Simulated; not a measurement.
# CaH4 (one pair in eight cells): single point

Aim: for CaH4 (one pair in eight cells), 3 runs in a chain (single point).

Method: DFT PBE, scalar-relativistic, plane waves, PAW.

## Step 1: The starting structure

Symmetry: I4/mmm, No. 139, tetragonal system. The conventional cell has a = 6.691 Å, b = 6.691 Å, c = 11.032 Å, α = 90.00°, β = 90.00°, γ = 90.00°. Ca (site symmetry 4mm) has 18 H at 2.17 to 2.40 Å as nearest neighbours. H (site symmetry m) is surrounded by 4 H at 1.86 to 1.94 Å and 4 Ca at 2.17 Å. Around H (site symmetry 4mm) lie 1 H at 1.13 Å. Ca (site symmetry m2m) has 18 H at 2.17 to 2.43 Å as nearest neighbours. H (site symmetry m) is surrounded by 1 H at 0.78 Å. H (site symmetry m) is surrounded by 4 H at 1.94 Å and 4 Ca at 2.17 Å. Around Ca (site symmetry -4m2) lie 18 H at 2.17 to 2.40 Å. H (site symmetry 2mm) is surrounded by 1 H at 0.78 Å. Only part of the 9 independent sites is listed.

Structure file:

```xyz
40
Lattice="-3.3453 3.3453 5.5160 3.3453 -3.3453 5.5160 3.3453 3.3453 -5.5160" Properties=species:S:1:pos:R:3 pbc="T T T"
Ca    0.0000    0.0000    0.0000
H     0.0000    1.6726    1.3790
H     1.6726    0.0000    1.3790
H     0.0000    0.0000    2.1930
H     0.0000    0.0000    3.3230
Ca    1.6726    1.6726   -2.7580
H     1.6726    3.3453   -1.3790
H     3.3453    1.6726   -1.3790
H     1.6726    1.6726   -0.3900
H     1.6726    1.6726    0.3900
Ca    1.6726   -1.6726    2.7580
H     1.6726    0.0000    4.1370
H     3.3453   -1.6726    4.1370
H     1.6726   -1.6726    5.1260
H     1.6726   -1.6726    5.9060
Ca    3.3453    0.0000    0.0000
H     3.3453    1.6726    1.3790
H     5.0179    0.0000    1.3790
H     3.3453    0.0000    2.3680
H     3.3453    0.0000    3.1480
Ca   -1.6726    1.6726    2.7580
H    -1.6726    3.3453    4.1370
H     0.0000    1.6726    4.1370
H    -1.6726    1.6726    5.1260
H    -1.6726    1.6726    5.9060
Ca    0.0000    3.3453    0.0000
H     0.0000    5.0179    1.3790
H     1.6726    3.3453    1.3790
H     0.0000    3.3453    2.3680
H     0.0000    3.3453    3.1480
Ca    0.0000    0.0000    5.5160
H     0.0000    1.6726    6.8950
H     1.6726    0.0000    6.8950
H     0.0000    0.0000    7.8839
H     0.0000    0.0000    8.6640
Ca    1.6726    1.6726    2.7580
H     1.6726    3.3453    4.1370
H     3.3453    1.6726    4.1370
H     1.6726    1.6726    5.1260
H     1.6726    1.6726    5.9060
```

## Step 2: Single point: CaH4 (one pair in eight cells), no spin

input.yaml

```yaml
crystal:
  lattice:
    - [-3.3452607021, 3.3452607021, 5.5159698826]
    - [3.3452607021, -3.3452607021, 5.5159698826]
    - [3.3452607021, 3.3452607021, -5.5159698826]
  atoms:
    - { symbol: Ca, position: [0.0, 0.0, 0.0] }
    - { symbol: H, position: [0.375, 0.125, 0.25] }
    - { symbol: H, position: [0.125, 0.375, 0.25] }
    - { symbol: H, position: [0.1987840171, 0.1987840171, 0.0] }
    - { symbol: H, position: [0.3012159829, 0.3012159829, 0.0] }
    - { symbol: Ca, position: [0.0, 0.0, 0.5] }
    - { symbol: H, position: [0.375, 0.125, 0.75] }
    - { symbol: H, position: [0.125, 0.375, 0.75] }
    - { symbol: H, position: [0.2146470479, 0.2146470479, 0.5] }
    - { symbol: H, position: [0.2853529521, 0.2853529521, 0.5] }
    - { symbol: Ca, position: [0.0, 0.5, 0.0] }
    - { symbol: H, position: [0.375, 0.625, 0.25] }
    - { symbol: H, position: [0.125, 0.875, 0.25] }
    - { symbol: H, position: [0.2146470479, 0.7146470479, 0.0] }
    - { symbol: H, position: [0.2853529521, 0.7853529521, 0.0] }
    - { symbol: Ca, position: [0.0, 0.5, 0.5] }
    - { symbol: H, position: [0.375, 0.625, 0.75] }
    - { symbol: H, position: [0.125, 0.875, 0.75] }
    - { symbol: H, position: [0.2146470479, 0.7146470479, 0.5] }
    - { symbol: H, position: [0.2853529521, 0.7853529521, 0.5] }
    - { symbol: Ca, position: [0.5, 0.0, 0.0] }
    - { symbol: H, position: [0.875, 0.125, 0.25] }
    - { symbol: H, position: [0.625, 0.375, 0.25] }
    - { symbol: H, position: [0.7146470479, 0.2146470479, 0.0] }
    - { symbol: H, position: [0.7853529521, 0.2853529521, 0.0] }
    - { symbol: Ca, position: [0.5, 0.0, 0.5] }
    - { symbol: H, position: [0.875, 0.125, 0.75] }
    - { symbol: H, position: [0.625, 0.375, 0.75] }
    - { symbol: H, position: [0.7146470479, 0.2146470479, 0.5] }
    - { symbol: H, position: [0.7853529521, 0.2853529521, 0.5] }
    - { symbol: Ca, position: [0.5, 0.5, 0.0] }
    - { symbol: H, position: [0.875, 0.625, 0.25] }
    - { symbol: H, position: [0.625, 0.875, 0.25] }
    - { symbol: H, position: [0.7146470479, 0.7146470479, 0.0] }
    - { symbol: H, position: [0.7853529521, 0.7853529521, 0.0] }
    - { symbol: Ca, position: [0.5, 0.5, 0.5] }
    - { symbol: H, position: [0.875, 0.625, 0.75] }
    - { symbol: H, position: [0.625, 0.875, 0.75] }
    - { symbol: H, position: [0.7146470479, 0.7146470479, 0.5] }
    - { symbol: H, position: [0.7853529521, 0.7853529521, 0.5] }
scf:
  occupations: { method: gaussian, width: 0.03 }
output:
  forces: true
  stress: true
  eigenvalues: true
hamiltonian:
  xc: pbe
basis:
  ecutwfc: 600
kpoints:
  mp_grid: { grid: [5, 5, 5] }
```

On the command line:

```bash
$ dft run input.yaml --threads 4 --pin off --max-ram 10240MiB --backend cpu --events-out ev --progress --plain --runs-dir out
```

The log of the run, shortened:

```text
Warning: RAYON_NUM_THREADS=4 ignored (pool sized by the plan → 4); use --threads N
[...]
Pseudopotentials: kind: paw
Pseudopotential: Ca, paw, valence charge 10, recommended cutoff 420 eV (normal), Ca.paw
Pseudopotential: H, paw, valence charge 1, recommended cutoff 420 eV (normal), H.paw
Functional definition: PBE
[...]
Crystal: 40 atoms, lattice volume = 246.912 Å³
Basis set: ecut = 600 eV, 8251 PW (Γ), exchange–correlation on 120×120×120 points (8 copies of the dense FFT grid, shifted against one another)
Bands: 96, of which v1, the nominal top of the filled ones, is band 56 counted from 1 (55 counted from 0)
Symmetry: 16 space group operations
Space group: I4/mmm (ITA 139), of the structure as read, at distance tolerance 6.3e-5 Å
k-points: 18 of 125
[...]
SCF iter   1: F=—  HF=-15045.424414 eV  |F-HF|=—  |Δ(HF+E_count)|=         —  Δρ=7.27e-3  dr2=9.14e-2  ethr=1.77e-3  ⟨swp⟩=8.1  Hψ=9643  notcnv=0  defer=149
[...]
SCF iter   6: F=-15045.412106 eV  HF=-15045.412106 eV  |F-HF|=2.16e-8  |Δ(HF+E_count)|=   1.12e-7  Δρ=3.96e-6  dr2=2.06e-8  ethr=8.93e-11  ⟨swp⟩=9.5  Hψ=4965  notcnv=0
[...]
SCF converged after 6 iterations
Free energy (F): -15045.412106 eV
[...]
E sigma→0 (E₀):  -15045.412106 eV
Fermi energy:    9.057939 eV
[...]
--- Forces (eV/Å), atoms counted from 1 ---
  atom   1  Ca     0.00000000     0.00000000    -0.15904815
  atom   2  H      0.00000000    -0.02020073    -0.02595036
  atom   3  H     -0.02020073    -0.00000000    -0.02595036
  atom   4  H      0.00000000    -0.00000000     3.10764666
  atom   5  H      0.00000000    -0.00000000    -3.10764666
  atom   6  Ca     0.18678431     0.18678431    -0.00000000
  atom   7  H      0.02020073     0.00000000     0.02595036
  atom   8  H      0.00000000     0.02020073     0.02595036
[...]
--- Stress (GPa, compression-positive) ---
       24.335305      -0.000000       0.000000
       -0.000000      24.335305      -0.000000
        0.000000       0.000000      23.627250
  P = ⅓ Tr σ = 24.0993 GPa (240.993 kbar)
--- Band table (eV; the first three rows and the last of 18) ---
[...]
```

Wall time 8.9 s (4 threads of Arm Neoverse V2, shared host); peak memory 1.4 GiB.

## Step 3: Single point

Against the reference cell of the series, 2 atoms are moved.

input.yaml: that of step 2 with these lines changed.

```diff
@@ -9,4 +9,4 @@
     - { symbol: H, position: [0.125, 0.375, 0.25] }
-    - { symbol: H, position: [0.1987840171, 0.1987840171, 0.0] }
-    - { symbol: H, position: [0.3012159829, 0.3012159829, 0.0] }
+    - { symbol: H, position: [0.1942517226, 0.1942517226, 0.0] }
+    - { symbol: H, position: [0.3057482774, 0.3057482774, 0.0] }
     - { symbol: Ca, position: [0.0, 0.0, 0.5] }
```

On the command line:

```bash
$ dft run input.yaml --threads 4 --pin off --max-ram 10240MiB --backend cpu --events-out ev --progress --plain --runs-dir out
```

The log of the run, shortened:

```text
Warning: RAYON_NUM_THREADS=4 ignored (pool sized by the plan → 4); use --threads N
[...]
[... 4 set-up lines as earlier in the session ...]
[...]
Crystal: 40 atoms, lattice volume = 246.912 Å³
Basis set: ecut = 600 eV, 8251 PW (Γ), exchange–correlation on 120×120×120 points (8 copies of the dense FFT grid, shifted against one another)
Bands: 96, of which v1, the nominal top of the filled ones, is band 56 counted from 1 (55 counted from 0)
[... 2 set-up lines as earlier in the session ...]
k-points: 18 of 125
[...]
SCF converged after 6 iterations
Free energy (F): -15045.100646 eV
[...]
E sigma→0 (E₀):  -15045.100567 eV
Entropy (-TS):   -0.000160 eV (-0.004 meV/atom)
Fermi energy:    8.974183 eV
[...]
--- Forces (eV/Å), atoms counted from 1 ---
  atom   1  Ca     0.00000000     0.00000000    -0.23001351
  atom   2  H     -0.00000000    -0.02573577    -0.03407486
  atom   3  H     -0.02573577     0.00000000    -0.03407486
  atom   4  H      0.00000000     0.00000000     3.10136378
  atom   5  H      0.00000000    -0.00000000    -3.10136378
  atom   6  Ca     0.24083341     0.24083341     0.00000000
  atom   7  H      0.02573577     0.00000000     0.03407486
  atom   8  H      0.00000000     0.02573577     0.03407486
[...]
--- Stress (GPa, compression-positive) ---
       24.139329       0.000000       0.000000
        0.000000      24.139329      -0.000000
       -0.000000       0.000000      23.789466
  P = ⅓ Tr σ = 24.0227 GPa (240.227 kbar)
--- Band table (eV; the first three rows and the last of 18) ---
[...]
```

It took 8.9 s on 4 threads of Arm Neoverse V2, shared host; peak memory 1.4 GiB.

## Step 4: Single point

Against the reference cell of the series, 2 atoms are moved.

input.yaml: that of step 3 with these lines changed.

```diff
@@ -9,4 +9,4 @@
     - { symbol: H, position: [0.125, 0.375, 0.25] }
-    - { symbol: H, position: [0.1942517226, 0.1942517226, 0.0] }
-    - { symbol: H, position: [0.3057482774, 0.3057482774, 0.0] }
+    - { symbol: H, position: [0.1888129692, 0.1888129692, 0.0] }
+    - { symbol: H, position: [0.3111870308, 0.3111870308, 0.0] }
     - { symbol: Ca, position: [0.0, 0.0, 0.5] }
@@ -52,2 +52,6 @@
   eigenvalues: true
+  write_density: true
+  write_potential: true
+  elf: true
+  volumetric_format: npy
 hamiltonian:
```

On the command line:

```bash
$ dft run input.yaml --threads 4 --pin off --max-ram 10240MiB --backend cpu --events-out ev --progress --plain --runs-dir out
```

The log of the run, shortened:

```text
Warning: RAYON_NUM_THREADS=4 ignored (pool sized by the plan → 4); use --threads N
[...]
[... 4 set-up lines as earlier in the session ...]
[...]
Crystal: 40 atoms, lattice volume = 246.912 Å³
Basis set: ecut = 600 eV, 8251 PW (Γ), exchange–correlation on 120×120×120 points (8 copies of the dense FFT grid, shifted against one another)
Bands: 96, of which v1, the nominal top of the filled ones, is band 56 counted from 1 (55 counted from 0)
[... 2 set-up lines as earlier in the session ...]
k-points: 18 of 125
[...]
SCF converged after 6 iterations
Free energy (F): -15044.734560 eV
[...]
E sigma→0 (E₀):  -15044.734425 eV
Entropy (-TS):   -0.000271 eV (-0.007 meV/atom)
Fermi energy:    8.835894 eV
[...]
--- Forces (eV/Å), atoms counted from 1 ---
  atom   1  Ca    -0.00000000    -0.00000000    -0.33677147
  atom   2  H      0.00000000    -0.02911910    -0.04410750
  atom   3  H     -0.02911910    -0.00000000    -0.04410750
  atom   4  H      0.00000000    -0.00000000     3.00402701
  atom   5  H     -0.00000000    -0.00000000    -3.00402701
  atom   6  Ca     0.30130357     0.30130357     0.00000000
  atom   7  H      0.02911910    -0.00000000     0.04410750
  atom   8  H      0.00000000     0.02911910     0.04410750
[...]
--- Stress (GPa, compression-positive) ---
       23.903616      -0.000000       0.000000
       -0.000000      23.903616       0.000000
        0.000000       0.000000      24.166437
  P = ⅓ Tr σ = 23.9912 GPa (239.912 kbar)
--- Band table (eV; the first three rows and the last of 18) ---
[...]
```

It took 15 s on 4 threads of Arm Neoverse V2, shared host; peak memory 1.4 GiB.

Density in a lattice plane of the grid's cell (edges 7.27 and 7.27 Å, at 0.000 of the third edge), which holds Ca and H.

Ten even steps from ' ' (0.11 e/Å³) to '@' (6.93 e/Å³):
```
##**--              ..++##**--              ..++
::::                  ..::::                  ..
                                                
            ....                    ..::        
          ..::..                  ..::..        
          ::..                    ::..          
                                                
::..                  ::::..                  ::
##++..              --**##++::              --**
@@%%--              --%%@@%%--              --%%
##**--              ::++##**--              ..++
::::                  ..::::                  ..
                                                
              ....                  ..::        
                                  ..::..        
        ....                      ....          
                                                
::..                  ::::..                  ::
##++..              --**##++..              --**
@@%%--              --%%@@%%--              --%%
```
Columns run along the first of these edges and rows up along the second, over one cell in 24 and 20 even steps from the bottom left corner. Atoms in the plane (fractional): Ca at (0.00, 0.00), H at (0.19, 0.19), H at (0.31, 0.31), Ca at (0.00, 0.50), H at (0.21, 0.71), H at (0.29, 0.79), Ca at (0.50, 0.00), H at (0.71, 0.21), H at (0.79, 0.29), Ca at (0.50, 0.50), H at (0.71, 0.71), H at (0.79, 0.79).

ELF in the same plane.

Ten even steps from '0' (0.04) to '9' (1.00):
```
888400000278888400000278
775100110026775100110026
110026874000110026874000
000279998300000279999300
100499999400100499999400
000399997200000389998200
100047862001100047861001
762001100157762001100157
887200000488887200000488
788400000488788400100488
888400110178888400000278
775101453026775100110026
100015999500010016874000
000268999830000279999300
012799999721000499999400
002899986200000389997200
100599851001100047862001
752035410157762001100157
887201100488887200000488
788400000488788400100488
```
Columns run along the first of these edges and rows up along the second, over one cell in 24 and 20 even steps from the bottom left corner. Atoms in the plane (fractional): Ca at (0.00, 0.00), H at (0.19, 0.19), H at (0.31, 0.31), Ca at (0.00, 0.50), H at (0.21, 0.71), H at (0.29, 0.79), Ca at (0.50, 0.00), H at (0.71, 0.21), H at (0.79, 0.29), Ca at (0.50, 0.50), H at (0.71, 0.71), H at (0.79, 0.79).

Both are smooth fields of the valence electrons: close to the nuclei they are not physical.

The highest ELF values outside the cores: 1.00 at H.

## Step 5: The runs side by side

```
step  volume (Å³/atom)  pressure (GPa)  energy above the lowest (meV/atom)  gap on the mesh (eV)   time
   2              6.17            24.1                                 0.0                  0.20  8.9 s
   3              6.17            24.0                                 7.8                  0.06  8.9 s
   4              6.17            24.0                                16.9                  0.00   15 s
```

The values hold for the settings typed; their convergence was not tested in this session.
